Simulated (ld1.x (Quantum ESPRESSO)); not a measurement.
# A PAW potential for Se, from input to tests

Aim: build the potential from the settings below, then test how well it stands in for the atom: other configurations, scattering, ghost states and the plane-wave cutoff that it needs.

Method: ld1.x (Quantum ESPRESSO) 7.5, PBE, scalar-relativistic.

## Step 1: Settings

The settings as typed:

* element: selenium (Se, Z = 34)
* type: PAW
* frozen core: [Ne]
* valence charge: 24
* reference configuration: 3s2 3p6 3d10 4s2 4p4
* partial waves: 3s (bound): rcut 0.75, rcutus 0.85 bohr; 4s (bound): rcut 0.75, rcutus 0.85 bohr; 3p (bound): rcut 0.80, rcutus 0.90 bohr; 4p (bound): rcut 0.80, rcutus 0.90 bohr; 3d (bound): rcut 0.45, rcutus 0.55 bohr; 3d channel at -3.4 Ry: rcut 0.45, rcutus 0.55 bohr
* local potential: all-electron potential smoothed inside 0.60 bohr (lloc = -2)
* core correction: Bessel-smoothed model core inside 0.30 bohr
* augmentation charge: PSQ, inside the norm-conserving radii

## Step 2: The generation run

File Se.in:

```
 &input
   title='Se', zed=34., rel=1, dft='PBE', iswitch=3,
   config='[Ar] 3d10 4s2 4p4',
   nld=3, rlderiv=1.00, eminld=-18.0, emaxld=5.0, deld=0.04
 /
 &inputp
   pseudotype=3, lpaw=.true., tm=.true., lloc=-2, rcloc=0.60,
   nlcc=.true., new_core_ps=.true., rcore=0.30,
   which_augfun='PSQ', rmatch_augfun_nc=.true.,
   file_pseudopw='Se.UPF', file_wfcaegen='ae.wfc', file_wfcncgen='nc.wfc', file_beta='beta', file_chi='chi', file_wfcusgen='us.wfc'
 /
6
3S  1  0   2.00   0.00  0.75  0.85  0.0
4S  2  0   2.00   0.00  0.75  0.85  0.0
3P  2  1   6.00   0.00  0.80  0.90  0.0
4P  3  1   4.00   0.00  0.80  0.90  0.0
3D  3  2  10.00   0.00  0.45  0.55  0.0
3D  3  2   0.00  -3.40  0.45  0.55  0.0
 &test
   configts(1)='3s2 3p6 3d10 4s2 4p4'
 /
```

On the command line:

```console
$ ld1.x < Se.in > Se.out
```

Output in Se.out (without the banner and most projector matrices):

```text
     Program LD1 v.7.5
     --------------------------- All-electron run ----------------------------

     Se
     scalar relativistic calculation

     atomic number is 34.00
     dft =PBE   lsd =0 sic =0 latt =0  beta=0.20 tr2=1.0E-14
     Exchange-correlation= PBE
                           (   1   4   3   4   0   0   0)
     mesh =1211 r(mesh) =  99.34906 a.u. xmin = -7.00 dx = 0.01250
     1 Ry =  13.60569312 eV, c = 137.03599908

     n l     nl                  e(Ry)          e(Ha)          e(eV)
     1 0     1S 1( 2.00)      -919.1109      -459.5554    -12505.1404
     2 0     2S 1( 2.00)      -118.1270       -59.0635     -1607.1992
     2 1     2P 1( 6.00)      -103.8987       -51.9494     -1413.6139
     3 0     3S 1( 2.00)       -15.6929        -7.8465      -213.5132
     3 1     3P 1( 6.00)       -11.2438        -5.6219      -152.9802
     3 2     3D 1(10.00)        -3.9046        -1.9523       -53.1252
     4 0     4S 1( 2.00)        -1.2706        -0.6353       -17.2871
     4 1     4P 1( 4.00)        -0.4786        -0.2393        -6.5114

     final scf error:  7.2E-15 reached in  37 iterations

     Etot =   -4859.930912 Ry,   -2429.965456 Ha,  -66122.728588 eV

     Ekin =    4959.210068 Ry,    2479.605034 Ha,   67473.490323 eV
     Encl =  -11716.142983 Ry,   -5858.071491 Ha, -159406.246009 eV
     Eh   =    2072.608841 Ry,    1036.304420 Ha,   28199.279851 eV
     Exc  =    -175.606838 Ry,     -87.803419 Ha,   -2389.252753 eV

     normalization and overlap integrals

     s(1S/1S) =  1.000000  <r> =   0.0441  <r2> =    0.0026  r(max) =   0.0287
     s(2S/2S) =  1.000000  <r> =   0.1959  <r2> =    0.0453  r(max) =   0.1651
     s(2P/2P) =  1.000000  <r> =   0.1711  <r2> =    0.0359  r(max) =   0.1318
     s(3S/3S) =  1.000000  <r> =   0.5740  <r2> =    0.3794  r(max) =   0.5021
     s(3P/3P) =  1.000000  <r> =   0.5896  <r2> =    0.4078  r(max) =   0.5021
     s(3D/3D) =  1.000000  <r> =   0.6306  <r2> =    0.4978  r(max) =   0.4544
     s(4S/4S) =  1.000000  <r> =   1.7954  <r2> =    3.7077  r(max) =   1.5085
     s(4P/4P) =  1.000000  <r> =   2.3024  <r2> =    6.2781  r(max) =   1.8196

     ------------------------ End of All-electron run ------------------------

     --------------------- Generating PAW atomic setup --------------------

      Generating local potential from pseudized AE potential:
      Matching radius rcloc =   0.6000
      Enforcing V''(0)=0 (lloc=-2)

      Local pseudo, rcloc= 0.606 Estimated cut-off energy=    84.10 Ry

      Computing core charge for nlcc:

       r > 0.30 : true rho core
      Core charge pseudized with two Bessel functions
      Integrated core pseudo-charge :   6.66
      Wfc-us  3S rcutus= 0.860  Estimated cut-off energy=    71.74 Ry
      Wfc-us  4S rcutus= 0.860  Estimated cut-off energy=   142.70 Ry
      Wfc-us  3P rcutus= 0.904  Estimated cut-off energy=   102.41 Ry
      Wfc-us  4P rcutus= 0.904  Estimated cut-off energy=   188.82 Ry
      Wfc-us  3D rcutus= 0.548  Estimated cut-off energy=   374.42 Ry
      Wfc-us  3D rcutus= 0.548  Estimated cut-off energy=   375.76 Ry

     Required augmentation: PSQ   radius:    0.900000

     Q pseudized with Bessel functions
     Expected ecutrho=    1729.0730 due to l1=  2   l2=  2

     Estimated PAW energy = -856.329233 Ryd

     The PAW screened D coefficients
    24.32883     9.70265     0.00000     0.00000     0.00000     0.00000
     9.70265     3.61409     0.00000     0.00000     0.00000     0.00000
     0.00000     0.00000    -0.95235     1.32722     0.00000     0.00000
     0.00000     0.00000     1.32722     0.22206     0.00000     0.00000
     0.00000     0.00000     0.00000     0.00000    -9.00657    -6.55061
     0.00000     0.00000     0.00000     0.00000    -6.55061    -4.76432

     The PAW descreened D coefficients (US)
     2.64627    -0.47021     0.00000     0.00000     0.00000     0.00000
    -0.47021    -2.28668     0.00000     0.00000     0.00000     0.00000
     0.00000     0.00000     5.34775    -0.80254     0.00000     0.00000
     0.00000     0.00000    -0.80254    -2.17895     0.00000     0.00000
     0.00000     0.00000     0.00000     0.00000    -5.54231    -4.00599
     0.00000     0.00000     0.00000     0.00000    -4.00599     3.69668

     ------------------- End of pseudopotential generation -------------------

     [... the all-electron block is printed once more ...]


     Computing logarithmic derivative in   1.00492
     Computing logarithmic derivative in   1.00492
     Computing the partial wave expansion
     R is outside the sphere for l=    0 j= 0.00
     R is outside the sphere for l=    0 j= 0.00
     R is outside the sphere for l=    1 j= 0.00
     R is outside the sphere for l=    1 j= 0.00
     R is outside the sphere for l=    2 j= 0.00
     R is outside the sphere for l=    2 j= 0.00

     ---------------------- Testing the pseudopotential ----------------------

     Se
     scalar relativistic calculation

     atomic number is 34.00   valence charge is 24.00
     dft = SLA  PW   PBX  PBC   lsd =0 sic =0 latt =0  beta=0.20 tr2=1.0E-14
     mesh =1211 r(mesh) =  99.34906 xmin = -7.00 dx = 0.01250

     n l     nl             e AE (Ry)        e PS (Ry)    De AE-PS (Ry)
     1 0     3S   1( 2.00)      -15.69293      -15.69298        0.00005
     2 1     3P   1( 6.00)      -11.24384      -11.24381       -0.00002
     3 2     3D   1(10.00)       -3.90463       -3.90451       -0.00012
     2 0     4S   1( 2.00)       -1.27058       -1.27060        0.00002
     3 1     4P   1( 4.00)       -0.47858       -0.47854       -0.00004

     eps = 8.8E-15  iter = 16

     Etot =   -4859.930912 Ry,   -2429.965456 Ha,  -66122.728588 eV
     Etotps =  -856.350620 Ry,    -428.175310 Ha,  -11651.243736 eV

     Ekin =     815.396266 Ry,     407.698133 Ha,   11094.031372 eV
     Encl =   -2117.111120 Ry,   -1058.555560 Ha,  -28804.764201 eV
     Ehrt =     620.973071 Ry,     310.486536 Ha,    8448.769042 eV
     Ecxc =    -175.608837 Ry,     -87.804419 Ha,   -2389.279948 eV
     (Ecc =     -44.459521 Ry,     -22.229761 Ha,    -604.902601 eV)

     ---------------------- End of pseudopotential test ----------------------
```

Run time: 1.4 s. Hardware: 1 thread of Neoverse-V2, shared host. (Generation and the later configuration tests together.)

Partial waves on a coarse radial grid (AE all-electron, PS pseudo):

| r (bohr) | 4p AE | 4p PS | 4s AE | 4s PS |
| --- | --- | --- | --- | --- |
| 0.045 | -0.1072 | 0.0170 | -0.0664 | -0.1497 |
| 0.090 | -0.1866 | 0.0657 | 0.1711 | -0.2908 |
| 0.135 | -0.1619 | 0.1392 | 0.2497 | -0.4151 |
| 0.180 | -0.0707 | 0.2274 | 0.1744 | -0.5161 |
| 0.225 | 0.0424 | 0.3183 | 0.0248 | -0.5892 |
| 0.270 | 0.1476 | 0.4000 | -0.1343 | -0.6319 |
| 0.315 | 0.2296 | 0.4623 | -0.2661 | -0.6438 |
| 0.360 | 0.2828 | 0.4980 | -0.3547 | -0.6269 |
| 0.405 | 0.3079 | 0.5037 | -0.3977 | -0.5844 |
| 0.450 | 0.3080 | 0.4799 | -0.3994 | -0.5210 |
| 0.495 | 0.2877 | 0.4309 | -0.3673 | -0.4416 |
| 0.540 | 0.2517 | 0.3628 | -0.3097 | -0.3513 |
| 0.585 | 0.2042 | 0.2833 | -0.2342 | -0.2547 |
| 0.630 | 0.1489 | 0.1993 | -0.1472 | -0.1554 |
| 0.675 | 0.0888 | 0.1166 | -0.0541 | -0.0561 |
| 0.720 | 0.0261 | 0.0387 | 0.0410 | 0.0411 |
| 0.765 | -0.0372 | -0.0331 | 0.1349 | 0.1353 |
| 0.810 | -0.0998 | -0.0991 | 0.2253 | 0.2254 |
| 0.855 | -0.1606 | -0.1606 | 0.3107 | 0.3107 |
| 0.900 | -0.2189 | -0.2189 | 0.3899 | 0.3899 |
| 0.945 | -0.2741 | -0.2741 | 0.4624 | 0.4624 |
| 0.990 | -0.3259 | -0.3259 | 0.5277 | 0.5277 |
| 1.035 | -0.3741 | -0.3741 | 0.5860 | 0.5860 |
| 1.080 | -0.4186 | -0.4186 | 0.6371 | 0.6371 |
| 1.125 | -0.4594 | -0.4594 | 0.6814 | 0.6814 |
| 1.170 | -0.4965 | -0.4965 | 0.7192 | 0.7192 |

## Step 3: Transferability test

File Se.test.in:

```
 &input
   title='Se', zed=34., rel=1, dft='PBE', iswitch=2,
   config='[Ar] 3d10 4s2 4p4'
 /
 &test
   file_pseudo='Se.UPF', nconf=8,
   configts(1)='3s2 3p6 3d10 4s2 4p4',
   configts(2)='3s2 3p6 3d10 4s2 4p3',
   configts(3)='3s2 3p6 3d10 4s2 4p2',
   configts(4)='3s2 3p6 3d10 4s2 4p1',
   configts(5)='3s1 3p6 3d10 4s2 4p4',
   configts(6)='3s2 3p6 3d9 4s2 4p4',
   configts(7)='3s2 3p6 3d10 4s0 4p6',
   configts(8)='3s2 3p6 3d10 4s2 4p4.3'
 /
```

On the command line:

```console
$ ld1.x < Se.test.in > Se.test.out
```

Se.test.out, the pseudopotential blocks:

```text
     ---------------------- Testing the pseudopotential ----------------------

     Se
     scalar relativistic calculation

     atomic number is 34.00   valence charge is 24.00
     dft =SLA  PW   PBX  PBC   lsd =0 sic =0 latt =0  beta=0.20 tr2=1.0E-14
     mesh =1211 r(mesh) =  99.34906 xmin = -7.00 dx = 0.01250

     n l     nl             e AE (Ry)        e PS (Ry)    De AE-PS (Ry)
     1 0     3S   1( 2.00)      -15.69293      -15.69298        0.00005
     2 1     3P   1( 6.00)      -11.24384      -11.24381       -0.00002
     3 2     3D   1(10.00)       -3.90463       -3.90451       -0.00012
     2 0     4S   1( 2.00)       -1.27058       -1.27060        0.00002
     3 1     4P   1( 4.00)       -0.47858       -0.47854       -0.00004

     eps = 8.8E-15  iter = 16

     Etot =   -4859.930912 Ry,   -2429.965456 Ha,  -66122.728588 eV
     Etotps =  -856.350620 Ry,    -428.175310 Ha,  -11651.243736 eV

     Ekin =     815.396266 Ry,     407.698133 Ha,   11094.031372 eV
     Encl =   -2117.111120 Ry,   -1058.555560 Ha,  -28804.764201 eV
     Ehrt =     620.973071 Ry,     310.486536 Ha,    8448.769042 eV
     Ecxc =    -175.608837 Ry,     -87.804419 Ha,   -2389.279948 eV
     (Ecc =     -44.459521 Ry,     -22.229761 Ha,    -604.902601 eV)

     ---------------------- End of pseudopotential test ----------------------

     ---------------------- Testing the pseudopotential ----------------------

     Se
     scalar relativistic calculation

     atomic number is 34.00   valence charge is 24.00
     dft =SLA  PW   PBX  PBC   lsd =0 sic =0 latt =0  beta=0.20 tr2=1.0E-14
     mesh =1211 r(mesh) =  99.34906 xmin = -7.00 dx = 0.01250

     n l     nl             e AE (Ry)        e PS (Ry)    De AE-PS (Ry)
     1 0     3S   1( 2.00)      -16.46489      -16.46515        0.00026
     2 1     3P   1( 6.00)      -12.01567      -12.01586        0.00018
     3 2     3D   1(10.00)       -4.67522       -4.67527        0.00006
     2 0     4S   1( 2.00)       -1.97407       -1.97413        0.00006
     3 1     4P   1( 3.00)       -1.13236       -1.13233       -0.00002

     eps = 7.1E-15  iter = 14

     Etot =   -4859.133820 Ry,   -2429.566910 Ha,  -66111.883602 eV
     Etotps =  -855.553424 Ry,    -427.776712 Ha,  -11640.397334 eV
     dEtot_ae =       0.797092 Ry
     dEtot_ps =       0.797196 Ry,   Delta E=      -0.000104 Ry

     Ekin =     814.556870 Ry,     407.278435 Ha,   11082.610811 eV
     Encl =   -2098.310546 Ry,   -1049.155273 Ha,  -28548.969363 eV
     Ehrt =     603.220032 Ry,     301.610016 Ha,    8207.226639 eV
     Ecxc =    -175.019780 Ry,     -87.509890 Ha,   -2381.265422 eV
     (Ecc =     -44.459521 Ry,     -22.229761 Ha,    -604.902601 eV)

     ---------------------- End of pseudopotential test ----------------------

     ---------------------- Testing the pseudopotential ----------------------

     Se
     scalar relativistic calculation

     atomic number is 34.00   valence charge is 24.00
     dft =SLA  PW   PBX  PBC   lsd =0 sic =0 latt =0  beta=0.20 tr2=1.0E-14
     mesh =1211 r(mesh) =  99.34906 xmin = -7.00 dx = 0.01250

     n l     nl             e AE (Ry)        e PS (Ry)    De AE-PS (Ry)
     1 0     3S   1( 2.00)      -17.36497      -17.36571        0.00074
     2 1     3P   1( 6.00)      -12.91542      -12.91605        0.00064
     3 2     3D   1(10.00)       -5.57233       -5.57278        0.00045
     2 0     4S   1( 2.00)       -2.76610       -2.76625        0.00016
     3 1     4P   1( 2.00)       -1.87154       -1.87158        0.00004

     eps = 5.7E-15  iter = 15

     Etot =   -4857.638255 Ry,   -2428.819128 Ha,  -66091.535400 eV
     Etotps =  -854.057580 Ry,    -427.028790 Ha,  -11620.045348 eV
     dEtot_ae =       2.292657 Ry
     dEtot_ps =       2.293039 Ry,   Delta E=      -0.000382 Ry

     Ekin =     812.906043 Ry,     406.453022 Ha,   11060.150161 eV
     Encl =   -2076.034972 Ry,   -1038.017486 Ha,  -28245.894739 eV
     Ehrt =     583.404077 Ry,     291.702038 Ha,    7937.616838 eV
     Ecxc =    -174.332729 Ry,     -87.166364 Ha,   -2371.917608 eV
     (Ecc =     -44.459521 Ry,     -22.229761 Ha,    -604.902601 eV)

     ---------------------- End of pseudopotential test ----------------------

     ---------------------- Testing the pseudopotential ----------------------

     Se
     scalar relativistic calculation

     atomic number is 34.00   valence charge is 24.00
     dft =SLA  PW   PBX  PBC   lsd =0 sic =0 latt =0  beta=0.20 tr2=1.0E-14
     mesh =1211 r(mesh) =  99.34906 xmin = -7.00 dx = 0.01250

     n l     nl             e AE (Ry)        e PS (Ry)    De AE-PS (Ry)
     1 0     3S   1( 2.00)      -18.37133      -18.37289        0.00157
     2 1     3P   1( 6.00)      -13.92114      -13.92256        0.00142
     3 2     3D   1(10.00)       -6.57383       -6.57496        0.00113
     2 0     4S   1( 2.00)       -3.62504       -3.62539        0.00035
     3 1     4P   1( 1.00)       -2.67637       -2.67657        0.00019

     eps = 5.2E-16  iter = 34

     Etot =   -4855.369484 Ry,   -2427.684742 Ha,  -66060.667194 eV
     Etotps =  -851.788281 Ry,    -425.894141 Ha,  -11589.169961 eV
     dEtot_ae =       4.561428 Ry
     dEtot_ps =       4.562338 Ry,   Delta E=      -0.000910 Ry

     Ekin =     810.324685 Ry,     405.162342 Ha,   11025.028993 eV
     Encl =   -2050.706796 Ry,   -1025.353398 Ha,  -27901.287353 eV
     Ehrt =     562.176320 Ry,     281.088160 Ha,    7648.798489 eV
     Ecxc =    -173.582490 Ry,     -86.791245 Ha,   -2361.710090 eV
     (Ecc =     -44.459521 Ry,     -22.229761 Ha,    -604.902601 eV)

     ---------------------- End of pseudopotential test ----------------------
```

4 tests gave no usable energy difference (3s1 3p6 3d10 4s2 4p4; 3s2 3p6 3d9 4s2 4p4; 3s2 3p6 3d10 4s0 4p6; 3s2 3p6 3d10 4s2 4p4.3); the test run stopped with "negative rho".

The tests as a table, with energies relative to 3s2 3p6 3d10 4s2 4p4.

| valence configuration | charge | ΔE all-electron (eV) | error AE − PS (meV) |
| --- | --- | --- | --- |
| 3s2 3p6 3d10 4s2 4p3 | +1 | 10.845 | -1.4 |
| 3s2 3p6 3d10 4s2 4p2 | +2 | 31.193 | -5.2 |
| 3s2 3p6 3d10 4s2 4p1 | +3 | 62.061 | -12 |

## Step 4: Scattering by logarithmic derivatives

Taken from the files of the generation run. The phase is arctan(r·u′/u) with u = r·R, unwrapped, with energies in Ry. A pole is an energy at which the radial function vanishes at the test radius. The pseudo phase is shifted by a multiple of π to meet the all-electron one at the reference energy. Levels narrower than the energy grid can be missing from the poles. Left out: s, p, where the overlap operator is not positive , so their phases aren't trusted. The last column is the largest difference on the grid between −1 and +1 Ry.

```tsv
channel	radius (bohr)	reference (Ry)	poles AE	poles PS	window around the reference with phases within 0.05 rad (Ry)	largest difference near zero (rad)
d	1.00	-3.90	-1.52	-1.45	the whole range	0.014
```

Phases (rad) along the scan:

| E (Ry) | d AE | d PS |
| --- | --- | --- |
| -18.00 | 1.317 | 1.319 |
| -17.04 | 1.308 | 1.310 |
| -16.08 | 1.297 | 1.299 |
| -15.12 | 1.286 | 1.288 |
| -14.16 | 1.272 | 1.274 |
| -13.20 | 1.256 | 1.259 |
| -12.24 | 1.236 | 1.240 |
| -11.28 | 1.212 | 1.216 |
| -10.32 | 1.180 | 1.185 |
| -9.36 | 1.138 | 1.143 |
| -8.40 | 1.075 | 1.082 |
| -7.44 | 0.975 | 0.983 |
| -6.48 | 0.783 | 0.794 |
| -5.52 | 0.332 | 0.345 |
| -4.56 | -0.569 | -0.566 |
| -3.60 | -1.178 | -1.178 |
| -2.64 | -1.429 | -1.426 |
| -1.68 | -1.556 | -1.550 |
| -0.72 | -1.634 | -1.625 |
| 0.24 | -1.691 | -1.679 |
| 1.20 | -1.737 | -1.721 |
| 2.16 | -1.777 | -1.757 |
| 3.12 | -1.816 | -1.790 |
| 4.08 | -1.855 | -1.821 |

## Step 5: Plane-wave convergence, by spherical Bessel functions

A separate test, outside the generator: the pseudo-atom's Hamiltonian at the reference potential is diagonalised in spherical Bessel functions j_l(qr) that vanish at 20 bohr, with q² up to the cutoff.

No cutoffs are read. The overlap operator is not positive in s, p (lowest eigenvalue -0.520), so the test is not defined there. The ghost test is not conclusive.

## Step 6: Summary of results

| quantity | value |
| --- | --- |
| cutoffs | not determined |
| bound ghosts | not determined |
| largest test error (AE − PS) | -12 meV, for 3s2 3p6 3d10 4s2 4p1 (4 tests unsolved) |
| largest phase difference near zero energy, channels read | 0.014 rad |
| lowest eigenvalue of the overlap (Bessel basis) | -0.520 (s) |
| density cutoff estimated by the generator | 1729 Ry |

In words: The overlap operator is not positive definite in s, p, so a plane-wave run would break down once the basis is large enough. The worst unpolarised test, 3s2 3p6 3d10 4s2 4p1, is off by 12 meV on 62.1 eV; by total energies transferability rates as good where solved. The test run broke off, so later configurations gave nothing; the verdict rests on few tests. No cutoffs are read. Ghosts could not be judged. Near zero energy the phases of the channels with partial waves that could be evaluated agree within 0.014 rad.
